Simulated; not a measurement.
# Mg3C: from a guess to a relaxed structure, part 2 of 2

Where does this trial cell of Mg3C go when cell and atoms are let free?

DFT PBE, scalar-relativistic, plane waves, PAW.

## 6. Spin check on a coarse mesh

input.yaml

```yaml
crystal:
  lattice:
    - [0.0, 3.2313273215, 3.2313273215]
    - [3.2313273215, 0.0, 3.2313273215]
    - [3.2313273215, 3.2313273215, 0.0]
  atoms:
    - { symbol: Mg, position: [0.25, 0.25, 0.25] }
    - { symbol: Mg, position: [0.75, 0.75, 0.75] }
    - { symbol: Mg, position: [0.0, 0.0, 0.0] }
    - { symbol: C, position: [0.5, 0.5, 0.5], spin: 1.0 }
basis:
  ecutwfc: 420
kpoints:
  mp_grid: { grid: [6, 6, 6] }
hamiltonian:
  xc: pbe
scf:
  occupations: { method: gaussian, width: 0.1 }
  lower_state_search: "off"
output:
  forces: true
  stress: true
  eigenvalues: true
  populations: true
magnetization:
  spin_polarized: true
```

Run with:

```
$ dft run input.yaml --threads 1 --pin off --max-ram 2048MiB --backend cpu --events-out ev --progress --plain --runs-dir out
```

The log of the run, cut to the lines that bear on the results:

```text
[...]
SCF converged after 16 iterations
Magnetization: 0.0000 μB (17.0000 up, 17.0000 down)
Absolute magnetization: 0.0000 μB (∫|ρ↑−ρ↓|, with the PAW one-centre terms)
Spin contamination: 0.0000 ħ² per cell (⟨S²⟩ above its minimum at these occupations)
[...]
        0.000000       0.174067      -0.000000
        0.000000      -0.000000       0.174067
  P = ⅓ Tr σ = 0.1741 GPa (1.741 kbar)
--- Band table (eV; the first three rows and the last of 32) ---
[... band rows left out ...]
[...]
--- Löwdin populations: 4 sites ---
  site symbol       q [e]    m [muB]
     0     Mg      9.0296    -0.0000
     1     Mg      9.0296    -0.0000
     2     Mg      9.3955     0.0000
     3      C      5.6756     0.0000
  spilling = 0.025578 (of n_electrons = 34.000000)
```

It took 5.5 s on 1 thread of Arm Neoverse V1, shared host; peak memory 0.31 GiB.

Per atom:

```tsv
atom	Löwdin electrons
Mg1	9.03
Mg2	9.03
Mg3	9.40
C4	5.68
```

The Löwdin counts miss 0.87 of the 34 electrons, which the atomic orbitals do not span, so they are no charges.

The same cell is solved with trial moments on C. The largest site moment that stays is 0.00 μB and the cell's total 0.00 μB. The workflow keeps spin only above 0.25 μB on a site, so the next run goes without spin.

## 7. Final relaxation

The end of the coarse run is made exact in the group found at a tolerance of 0.06 Å and reduced to its primitive cell.

input.yaml

```yaml
crystal:
  lattice:
    - [0.0, 3.2313273215, 3.2313273215]
    - [3.2313273215, 0.0, 3.2313273215]
    - [3.2313273215, 3.2313273215, 0.0]
  atoms:
    - { symbol: Mg, position: [0.25, 0.25, 0.25] }
    - { symbol: Mg, position: [0.75, 0.75, 0.75] }
    - { symbol: Mg, position: [0.0, 0.0, 0.0] }
    - { symbol: C, position: [0.5, 0.5, 0.5] }
basis:
  ecutwfc: 420
kpoints:
  mp_grid: { grid: [12, 12, 12] }
hamiltonian:
  xc: pbe
scf:
  occupations: { method: gaussian, width: 0.1 }
output:
  forces: true
  stress: true
  eigenvalues: true
  write_density: true
  write_potential: true
  elf: true
  volumetric_format: npy
relax:
  adjacent_minimum: "off"
  f_tol: 0.01
  max_steps: 80
  cell: { stress_tol: 0.05 }
```

Run with:

```
$ dft run input.yaml --threads 1 --pin off --max-ram 2048MiB --backend cpu --events-out ev --progress --plain --runs-dir out
```

The log of the run:

```text
Warning: RAYON_NUM_THREADS=1 ignored (pool sized by the plan → 1); use --threads N
[... 9 set-up lines as earlier in the session ...]
Crystal: 4 atoms, lattice volume = 67.480 Å³
Basis set: ecut = 420 eV, 1363 PW (Γ), exchange–correlation on 64×64×64 points (8 copies of the dense FFT grid, shifted against one another)
Bands: 21, of which v1, the nominal top of the filled ones, is band 17 counted from 1 (16 counted from 0)
[... 2 set-up lines as earlier in the session ...]
k-points: 72 of 1728
[... 8 set-up lines as earlier in the session ...]
SCF iter   1: F=—  HF=-6018.248669 eV  |F-HF|=—  |Δ(HF+E_count)|=         —  Δρ=9.62e-4  dr2=5.72e-4  ethr=1.77e-3  ⟨swp⟩=5.2  Hψ=6672  notcnv=0
preconditioner: auto → Kerker (q_TF=auto, 2.434 Å⁻¹)  [metal: Δε(μ)=0.046 eV  Ē_g=6.273 eV  σ=0.100 eV  W_gap=0.26  n_scr=14 (ndim 8)  ℏωp=14.3 eV  f_vac=0.000  D(μ)=0.48/eV (n_scr^D=0)]
SCF iter   2: F=—  HF=-6018.248453 eV  |F-HF|=—  |Δ(HF+E_count)|=   2.16e-4  Δρ=7.38e-4  dr2=4.74e-4  ethr=1.68e-6  ⟨swp⟩=2.1  Hψ=3008  notcnv=0
SCF iter   3: F=—  HF=-6018.248498 eV  |F-HF|=—  |Δ(HF+E_count)|=   4.46e-5  Δρ=3.59e-4  dr2=9.73e-5  ethr=1.39e-6  ⟨swp⟩=2.6  Hψ=2461  notcnv=0
SCF iter   4: F=—  HF=-6018.248523 eV  |F-HF|=—  |Δ(HF+E_count)|=   2.53e-5  Δρ=1.48e-4  dr2=1.11e-5  ethr=2.86e-7  ⟨swp⟩=3.0  Hψ=2789  notcnv=0
SCF iter   5: F=—  HF=-6018.248518 eV  |F-HF|=—  |Δ(HF+E_count)|=   4.94e-6  Δρ=1.02e-4  dr2=6.14e-6  ethr=3.28e-8  ⟨swp⟩=2.0  Hψ=2088  notcnv=0
SCF iter   6: F=—  HF=-6018.248517 eV  |F-HF|=—  |Δ(HF+E_count)|=   1.88e-6  Δρ=1.44e-5  dr2=1.03e-7  ethr=1.81e-8  ⟨swp⟩=2.0  Hψ=2573  notcnv=0
SCF iter   7: F=-6018.248516 eV  HF=-6018.248516 eV  |F-HF|=1.74e-8  |Δ(HF+E_count)|=   3.10e-8  Δρ=5.84e-6  dr2=1.38e-8  ethr=2.94e-10  ⟨swp⟩=8.1  Hψ=10082  notcnv=0
SCF 1 converged in 7 iterations: F = -6018.248516 eV  dr2 = 1.38e-8
relax step   1: F+E_penalty+E_count = -6018.24851646 eV  Δ(F+E_penalty+E_count) = +0.000e0 eV  max|allowed force component| = 1.764e-17 eV/Å  Δτ_max = 0.0000 Å  P = +0.384 GPa  Ω = 67.480 Å³  (7 SCF iters, dr2 threshold 1.00e-7 eV, accepted)
Crystal: 4 atoms, lattice volume = 68.084 Å³
[... 2 set-up lines as earlier in the session ...]
iter 1 solved again at ethr=4.13e-7 eV; its pass at ethr=3.10e-3 eV (dr2=1.41e-4 eV) is discarded
SCF iter   1: F=—  HF=-6018.248840 eV  |F-HF|=—  |Δ(HF+E_count)|=         —  Δρ=2.72e-4  dr2=9.46e-5  ethr=4.13e-7  ⟨swp⟩=2.0  Hψ=7701  notcnv=0
preconditioner: auto → Kerker (q_TF=auto, 2.430 Å⁻¹)  [metal: Δε(μ)=0.037 eV  Ē_g=6.239 eV  σ=0.100 eV  W_gap=0.21  n_scr=14 (ndim 8)  ℏωp=14.2 eV  f_vac=0.000  D(μ)=0.49/eV (n_scr^D=0)]
SCF iter   2: F=—  HF=-6018.248831 eV  |F-HF|=—  |Δ(HF+E_count)|=   8.56e-6  Δρ=7.04e-5  dr2=4.18e-6  ethr=2.78e-7  ⟨swp⟩=2.0  Hψ=1789  notcnv=0
SCF iter   3: F=—  HF=-6018.248828 eV  |F-HF|=—  |Δ(HF+E_count)|=   3.05e-6  Δρ=4.19e-5  dr2=1.57e-6  ethr=1.08e-9  ⟨swp⟩=9.1  Hψ=10511  notcnv=0
SCF iter   4: F=-6018.248827 eV  HF=-6018.248827 eV  |F-HF|=5.67e-8  |Δ(HF+E_count)|=   5.62e-7  Δρ=1.20e-5  dr2=1.38e-7  ethr=1.08e-9  ⟨swp⟩=6.3  Hψ=8618  notcnv=0
SCF 2 converged in 4 iterations: F = -6018.248827 eV  dr2 = 1.38e-7
relax step   2: F+E_penalty+E_count = -6018.24882738 eV  Δ(F+E_penalty+E_count) = -3.109e-4 eV  max|allowed force component| = 4.749e-17 eV/Å  Δτ_max = 0.0000 Å  P = -0.092 GPa  Ω = 68.084 Å³  energy of the carried Pulay correction = -2.326e-4 eV  (4 SCF iters, dr2 threshold 3.68e-7 eV, accepted)
Crystal: 4 atoms, lattice volume = 67.966 Å³
iter 1 solved again at ethr=1.30e-8 eV; its pass at ethr=3.10e-3 eV (dr2=4.43e-6 eV) is discarded
SCF iter   1: F=—  HF=-6018.248893 eV  |F-HF|=—  |Δ(HF+E_count)|=         —  Δρ=5.31e-5  dr2=3.13e-6  ethr=1.30e-8  ⟨swp⟩=2.0  Hψ=7696  notcnv=0
preconditioner: auto → Kerker (q_TF=auto, 2.431 Å⁻¹)  [metal: Δε(μ)=0.041 eV  Ē_g=6.247 eV  σ=0.100 eV  W_gap=0.23  n_scr=14 (ndim 8)  ℏωp=14.2 eV  f_vac=0.000  D(μ)=0.49/eV (n_scr^D=0)]
SCF iter   2: F=—  HF=-6018.248907 eV  |F-HF|=—  |Δ(HF+E_count)|=   1.41e-5  Δρ=1.11e-5  dr2=6.03e-8  ethr=9.19e-9  ⟨swp⟩=2.0  Hψ=1814  notcnv=0
SCF iter   3: F=-6018.248907 eV  HF=-6018.248907 eV  |F-HF|=1.80e-8  |Δ(HF+E_count)|=   1.25e-7  Δρ=5.35e-6  dr2=1.27e-8  ethr=6.28e-11  ⟨swp⟩=7.0  Hψ=7659  notcnv=0
SCF 3 converged in 3 iterations: F = -6018.248907 eV  dr2 = 1.27e-8
relax step   3: F+E_penalty+E_count = -6018.24890704 eV  Δ(F+E_penalty+E_count) = -7.966e-5 eV  max|allowed force component| = 5.089e-17 eV/Å  Δτ_max = 0.0000 Å  P = -0.001 GPa  Ω = 67.966 Å³  energy of the carried Pulay correction = -1.873e-4 eV  (3 SCF iters, dr2 threshold 2.14e-8 eV, accepted)
[... 1 set-up line as earlier in the session ...]
iter 1 solved again at ethr=1.46e-7 eV; its pass at ethr=3.10e-3 eV (dr2=4.97e-5 eV) is discarded
SCF iter   1: F=—  HF=-6018.249068 eV  |F-HF|=—  |Δ(HF+E_count)|=         —  Δρ=3.67e-5  dr2=5.98e-8  ethr=1.46e-7  ⟨swp⟩=2.8  Hψ=10288  notcnv=0
SCF iter   2: F=—  HF=-6018.249086 eV  |F-HF|=—  |Δ(HF+E_count)|=   1.81e-5  Δρ=1.87e-5  dr2=1.28e-8  ethr=1.76e-10  ⟨swp⟩=2.7  Hψ=2702  notcnv=0
SCF iter   3: F=—  HF=-6018.249087 eV  |F-HF|=—  |Δ(HF+E_count)|=   7.82e-7  Δρ=2.35e-6  dr2=1.59e-9  ethr=3.77e-11  ⟨swp⟩=2.0  Hψ=1874  notcnv=0
SCF iter   4: F=—  HF=-6018.249087 eV  |F-HF|=—  |Δ(HF+E_count)|=   8.34e-9  Δρ=6.04e-7  dr2=1.54e-10  ethr=4.67e-12  ⟨swp⟩=2.0  Hψ=1815  notcnv=0
SCF iter   5: F=-6018.249087 eV  HF=-6018.249087 eV  |F-HF|=2.73e-12  |Δ(HF+E_count)|=  3.95e-10  Δρ=1.23e-7  dr2=1.09e-11  ethr=1.00e-12  ⟨swp⟩=5.0  Hψ=6063  notcnv=0
SCF 4 converged in 5 iterations: F = -6018.249087 eV  dr2 = 1.09e-11
relax step   4: F+E_penalty+E_count = -6018.24908703 eV  Δ(F+E_penalty+E_count) = -1.800e-4 eV  max|allowed force component| = 4.626e-17 eV/Å  Δτ_max = 0.0000 Å  P = +0.003 GPa  Ω = 67.966 Å³  stress off target by 2.81e-3 GPa  SCF on the basis re-selected at this cell (its energy is not comparable with the rows above)  (5 SCF iters)
basis re-selected at this cell: Δ(F+E_penalty+E_count) = -1.800e-4 eV, ΔP = +0.004 GPa vs the last step (what re-selecting the basis moved, of the pressure what is left beyond the Pulay correction that the steps carried, after the strain that the cell walked since its last selection, with what the two solves' SCF thresholds leave and, on support functions, any second-order correction that the steps lacked; it is no measure of the basis error at this ecutwfc). This SCF's stress stands 2.81e-3 GPa from its target on what of the cell is left free (relax.cell.stress_tol is 5.00e-2 GPa) and its largest allowed force component is 4.63e-17 eV/Å (relax.f_tol is 1.00e-2 eV/Å): within both
SCF converged after 5 iterations
Free energy (F): -6018.249087 eV
Harris-Foulkes:  -6018.249087 eV  (|F-HF|=2.73e-12)
Internal energy: -6018.246656 eV  (E = F + TS)
E sigma→0 (E₀):  -6018.247871 eV
Entropy (-TS):   -0.002431 eV (-0.608 meV/atom)
Fermi energy:    7.127386 eV
--- Per-component energies (eV) ---
  E_band       = -1033.006787
  E_kinetic    = 302.591447
  E_local      = -4767.449939  (includes V_loc(G=0)·N_el)
  E_nonlocal   = 315.357819
  E_hartree    = 1685.987703
  E_xc         = -131.864859
  E_vxc        = -167.573288  (∫ρ·V_xc dr)
  E_paw        = -974.418209  (= ΣΔE_a)
  E_vpaw       = -87.908262  (= ΣTr[D̂ρ^β])
  E_aug_tail   = -0.000014  (compensation charges beyond the density's cutoff)
  E_ewald      = -2448.450604
  E_smearing   = -0.002431  (= −TS)
  E_closure    = -0.000000  (closes the sum)
  Σ components = -6018.249087   (vs F -6018.249087, Δ=0.00e0)
--- Forces (eV/Å), atoms counted from 1 ---
  atom   1  Mg    -0.00000000    -0.00000000    -0.00000000
  atom   2  Mg     0.00000000     0.00000000     0.00000000
  atom   3  Mg    -0.00000000     0.00000000     0.00000000
  atom   4  C      0.00000000    -0.00000000     0.00000000
  max |Σ_I F_I| component: 3.70e-17 eV/Å
--- Stress (GPa, compression-positive) ---
        0.002811      -0.000000      -0.000000
       -0.000000       0.002811       0.000000
       -0.000000      -0.000000       0.002811
  P = ⅓ Tr σ = 0.0028 GPa (0.028 kbar)
--- Band table (eV; the first three rows and the last of 72) ---
  k-point 0: bands = ["-69.2197", "-69.2166", "-69.1318", "-35.9780", "-35.9780", "-35.9780", "-35.9738", "-35.9738", "-35.9738", "-35.8823", "-35.8823", "-35.8823", "-3.3299", "3.5040", "5.7625", "5.7625", "5.7625", "9.0852", "9.0852", "9.0852", "10.7330"]
  k-point 1: bands = ["-69.2196", "-69.2167", "-69.1318", "-35.9795", "-35.9784", "-35.9784", "-35.9736", "-35.9736", "-35.9722", "-35.8826", "-35.8822", "-35.8822", "-3.2839", "3.3341", "5.7273", "5.7273", "5.7988", "8.9520", "9.1522", "9.1522", "10.4300"]
  k-point 2: bands = ["-69.2194", "-69.2168", "-69.1319", "-35.9812", "-35.9792", "-35.9792", "-35.9732", "-35.9732", "-35.9700", "-35.8832", "-35.8818", "-35.8818", "-3.1513", "2.9098", "5.6415", "5.6415", "5.8127", "8.7942", "9.1375", "9.1375", "10.2195"]
  k-point 71: bands = ["-69.2178", "-69.2178", "-69.1326", "-35.9919", "-35.9802", "-35.9790", "-35.9790", "-35.9646", "-35.9645", "-35.8833", "-35.8833", "-35.8781", "-2.1726", "2.8305", "2.8305", "3.0088", "7.1780", "7.7166", "9.2166", "9.2166", "11.3297"]
--- Relaxed structure (3 steps of the walk, 3 accepted, 1 SCFs on fresh bases) ---
  F+E_penalty+E_count = -6018.24908703 eV   max|allowed force component| = 4.626e-17 eV/Å   (the final SCF, on the basis selected at the relaxed cell)
  cell:  # Å, volume = 67.9657 Å³
    - [-1.0509204817847158e-34, 3.2390677974186683, 3.2390677974186683]
    - [3.2390677974186683, -3.0572232197373543e-34, 3.2390677974186683]
    - [3.2390677974186683, 3.2390677974186683, -7.961518801399359e-35]
  atoms:
    - { symbol: Mg, position: [0.25, 0.25, 0.25] }
    - { symbol: Mg, position: [0.75, 0.75, 0.75] }
    - { symbol: Mg, position: [4.052226544484243e-35, -3.307783550313737e-35, -1.798726682850434e-35] }
    - { symbol: C, position: [0.5, 0.5, 0.5] }
```

Run time: 21 s. Hardware: 1 thread of Arm Neoverse V1, shared host; peak memory 0.37 GiB.

The steps of the relaxation:

```csv
step,E - E(step 1) (eV/cell),largest force component (eV/Å),pressure (GPa),volume (Å³)
1,0.0000,0.0000,0.38,67.48
2,-0.0003,0.0000,-0.09,68.08
3,-0.0004,0.0000,0.00,67.97
4,-0.0006,0.0000,0.00,67.97
```

Step 1 is the start. Step 4 repeats the geometry before it on a plane-wave basis chosen anew for that cell, so its energy need not be comparable with the rows above.

Lengths and angles in the start's conventional setting:

|  | before | after | change |
| --- | --- | --- | --- |
| a (Å) | 6.463 | 6.478 | +0.2 % |
| b (Å) | 6.463 | 6.478 | +0.2 % |
| c (Å) | 6.463 | 6.478 | +0.2 % |
| volume (Å³/atom) | 16.87 | 16.99 | +0.7 % |
| shortest distance (Å) | 2.798 | 2.805 | +0.2 % |
| space group (0.01 Å) | Fm-3m | Fm-3m | same |

The run keeps the 48 symmetry operations of the start, so it could not have lowered the symmetry.

Axes a, b and c in the maps are those of this run's conventional cell (a, b, c = 6.478, 6.478, 6.478 Å).

Density in a lattice plane of the grid's cell (edges 6.48 and 6.48 Å, at 0.000 of the third edge), which holds Mg and C.

Ten even steps from ' ' (0.10 e/Å³) to '@' (31.42 e/Å³):
```
==::                                          ::
                                                
                                                
                                                
                                                
                                                
                                                
                                                
                      ::==::                    
                    ..++@@++..                  
                      ::==::                    
                                                
                                                
                                                
                                                
                                                
                                                
                                                
==::                                          ::
@@++..                                      ..++
```
Columns run along the first of these edges and rows up along the second, over one cell in 24 and 20 even steps from the bottom left corner. Atoms in the plane (fractional): Mg at (0.00, 0.00), Mg at (0.50, 0.50), C at (0.00, 0.50), C at (0.50, 1.00).

ELF in the same plane.

Ten even steps from ' ' (0.04) to '@' (0.82):
```
====--  ::======**@@@@##++##@@@@**======::  --==
--::  ..==++====++%%@@@@@@@@@@%%++====++==..  ::
    ::==**++======++##%%%%%%##++======++**==::  
--==++++++++============++============++++++++==
================================================
++============++++++++==--==++++++++============
%%%%##++======++**==::      ::==**++======++##%%
@@@@@@%%++====++==..  ::--::  ..==++====++%%@@@@
++##@@@@**======::  --======--  ::======**@@@@##
  ==@@@@##======..  ==--..--==  ..======##@@@@==
++##@@@@**======::  --======--  ::======**@@@@##
@@@@@@%%++====++==..  ::--::  ..==++====++%%@@@@
%%%%##++======++**==::      ::==**++======++##%%
++============++++++++==--==++++++++============
================================================
--==++++++++============++============++++++++==
    ::==**++======++##%%%%%%##++======++**==::  
--::  ..==++====++%%@@@@@@@@@@%%++====++==..  ::
====--  ::======**@@@@##++##@@@@**======::  --==
..--==  ..======##@@@@==  ==@@@@##======..  ==--
```
Columns run along the first of these edges and rows up along the second, over one cell in 24 and 20 even steps from the bottom left corner. Atoms in the plane (fractional): Mg at (0.00, 0.00), Mg at (0.50, 0.50), C at (0.00, 0.50), C at (0.50, 1.00).

Both are smooth fields of the valence electrons: close to the nuclei they are not physical.

Outside the cores ELF peaks at 0.83 in the shell around C, 0.7 Å from C; 0.53 beside Mg, off the lines to its neighbours, 1.4 Å from Mg; 0.53 between the atoms, 1.4 Å from Mg.

## 8. Changing settings: no relaxation

input.yaml

```yaml
crystal:
  lattice:
    - [0.0, 3.2390677974, 3.2390677974]
    - [3.2390677974, 0.0, 3.2390677974]
    - [3.2390677974, 3.2390677974, 0.0]
  atoms:
    - { symbol: Mg, position: [0.25, 0.25, 0.25] }
    - { symbol: Mg, position: [0.75, 0.75, 0.75] }
    - { symbol: Mg, position: [0.0, 0.0, 0.0] }
    - { symbol: C, position: [0.5, 0.5, 0.5] }
basis:
  ecutwfc: 420
kpoints:
  mp_grid: { grid: [12, 12, 12] }
hamiltonian:
  xc: pbe
scf:
  occupations: { method: gaussian, width: 0.1 }
output:
  forces: true
  eigenvalues: true
  stress: true
```

Run with:

```
$ dft run input.yaml --threads 1 --pin off --max-ram 2048MiB --backend cpu --events-out ev --progress --plain --runs-dir out
```

The log of the run, cut to the lines that bear on the results:

```text
Warning: RAYON_NUM_THREADS=1 ignored (pool sized by the plan → 1); use --threads N
[...]
[... 4 set-up lines as earlier in the session ...]
[...]
Crystal: 4 atoms, lattice volume = 67.966 Å³
[...]
  atom   1  Mg    -0.00000000    -0.00000000    -0.00000000
  atom   2  Mg    -0.00000000    -0.00000000    -0.00000000
  atom   3  Mg    -0.00000000     0.00000000    -0.00000000
  atom   4  C      0.00000000    -0.00000000    -0.00000000
[...]
--- Stress (GPa, compression-positive) ---
        0.002883       0.000000      -0.000000
       -0.000000       0.002883      -0.000000
        0.000000      -0.000000       0.002883
  P = ⅓ Tr σ = 0.0029 GPa (0.029 kbar)
--- Band table (eV; the first three rows and the last of 72) ---
[... band rows left out ...]
[...]
```

Wall time 4.5 s (1 thread of Arm Neoverse V1, shared host); peak memory 0.35 GiB.

```tsv
run	ending	energy change	pressure (GPa)	gap (eV)	force (eV/Å)	cycles	time
step 7	converged	0	0.0	0.00	0.00	-	21 s
variant	converged	0.0 meV/atom	0.0	0.00	0.00	7	4.5 s
```

Same state: the changed incidental keys leaves the energy within 0.5 meV/atom.

## 9. Summary of results

What follows sums up all 2 parts. Changes of volume or cell count from the first structure of part 1.

| quantity | value |
| --- | --- |
| symmetry at the end (tolerance 0.05 Å) | space group Fm-3m (No. 225) |
| conventional cell | a = 6.478 Å, b = 6.478 Å, c = 6.478 Å, α = 90.00°, β = 90.00°, γ = 90.00° |
| volume | 16.99 Å³/atom |
| energy over the elements | +1.03 eV/atom |
| gap on the mesh | none (metal) |

In words: The space group Fm-3m (No. 225) is kept, and the volume per atom shrinks by 2.1 % from the first guess. With a positive formation energy it can't be a ground state. No finished test with a distortion of lower symmetry is shown, so the end may be a saddle point. Other magnetic orders were not searched.
